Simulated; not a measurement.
# Al8CN8O: the cost of one run

Program: an electronic-structure code. Level of theory: DFT PBE+D3(BJ), scalar-relativistic, plane waves, PAW. These are calculated values, not measurements.

6 further runs of the same task are left out: 1 that didn't finish, 5 set aside as unsound or not needed. Runs told in other sessions of the task aren't counted.

**1. The system as given**

It takes space group P6_3mc (No. 186, hexagonal). The conventional cell has a = 3.109 Å, b = 3.109 Å, c = 4.978 Å, α = 90.00°, β = 90.00°, γ = 120.00°. Al (site symmetry 3m) has 4 N at 1.89 to 1.90 Å in its first shell of neighbours. Around N (site symmetry 3m) lie 4 Al at 1.89 to 1.90 Å.

As a file:

```xyz
4
Lattice="3.1089 0.0000 0.0000 -1.5545 2.6924 0.0000 0.0000 0.0000 4.9778" Properties=species:S:1:pos:R:3 pbc="T T T"
Al    0.0000    1.7949    0.0077
Al    1.5545    0.8975    2.4966
N     0.0000    1.7949    1.9087
N     1.5545    0.8975    4.3976
```

This cell was relaxed beforehand with the same method: volume 10.42 Å³/atom, gap on the mesh 4.22 eV.

**2. Plan of the scan**

Atoms count from 1 in the order of the input.

CO (O end down) is moved over the surface cell at a fixed height above a rigid substrate; the origin of the map has the adsorbate above N15; the height is held at 3.40 Å.

First coordinate, position of O17 along the first surface vector, from above N15: 4 values from 0.00 to 0.75, periodic. Second coordinate, position of O17 along the second surface vector, from above N15: 4 values from 0.00 to 0.75, periodic.

Nothing else is relaxed. Points are written as (first, second).

The two vectors of the plane (Å): (3.109, 0.000, 0.000); (0.000, 4.978, 0.000).

**3. The run at (0/4, 0/4) of the map's two axes**

A dipole layer in the vacuum cancels the field that periodic copies would set up if the slab's two faces differ.

File input.yaml:

```yaml
crystal:
  lattice:
    - [6.2178777937, 0.0, 0.0]
    - [0.0, 4.9778062124, 0.0]
    - [0.0, 0.0, 22.1112415722]
  atoms:
    - { symbol: Al, position: [0.0, 0.9984444685, 0.1809034552] }
    - { symbol: Al, position: [0.5, 0.9984444685, 0.1809034552] }
    - { symbol: "N", position: [0.0, 0.6165555315, 0.1809034552] }
    - { symbol: "N", position: [0.5, 0.6165555315, 0.1809034552] }
    - { symbol: Al, position: [0.25, 0.4984444685, 0.221492463] }
    - { symbol: Al, position: [0.75, 0.4984444685, 0.221492463] }
    - { symbol: "N", position: [0.25, 0.1165555315, 0.221492463] }
    - { symbol: "N", position: [0.75, 0.1165555315, 0.221492463] }
    - { symbol: Al, position: [0.25, 0.9927115356, 0.3077020186] }
    - { symbol: Al, position: [0.75, 0.9927115356, 0.3077020186] }
    - { symbol: "N", position: [0.25, 0.6144481622, 0.3064192291] }
    - { symbol: "N", position: [0.75, 0.6144481622, 0.3064192291] }
    - { symbol: Al, position: [0.0, 0.4640676891, 0.3332754783] }
    - { symbol: Al, position: [0.5, 0.4640676891, 0.3332754783] }
    - { symbol: "N", position: [0.0, 0.1109285773, 0.3419636816] }
    - { symbol: "N", position: [0.5, 0.1109285773, 0.3419636816] }
    - { symbol: O, position: [0.0, 0.1109285773, 0.4957316185] }
    - { symbol: C, position: [0.0, 0.1109285773, 0.5477413619] }
basis:
  ecutwfc: 420
kpoints:
  mp_grid: { grid: [5, 6, 1] }
hamiltonian:
  xc: pbe
  pseudopotentials: { kind: paw, paw: { folder: soft_1 } }
  dispersion: d3bj
scf:
  occupations: { method: gaussian, width: 0.05 }
output:
  forces: true
  eigenvalues: true
efield:
  axis: 3
  dipole_correction: true
  ramp_width: 0.04
```

Started as:

```bash
> dft run input.yaml --threads 1 --pin off --max-ram 3072MiB --backend cpu --events-out ev --progress --plain --runs-dir out
```

What time and memory should one allow on 1 thread of Arm Neoverse V2, shared host?

About 63 s, with a peak of 0.82 GiB.
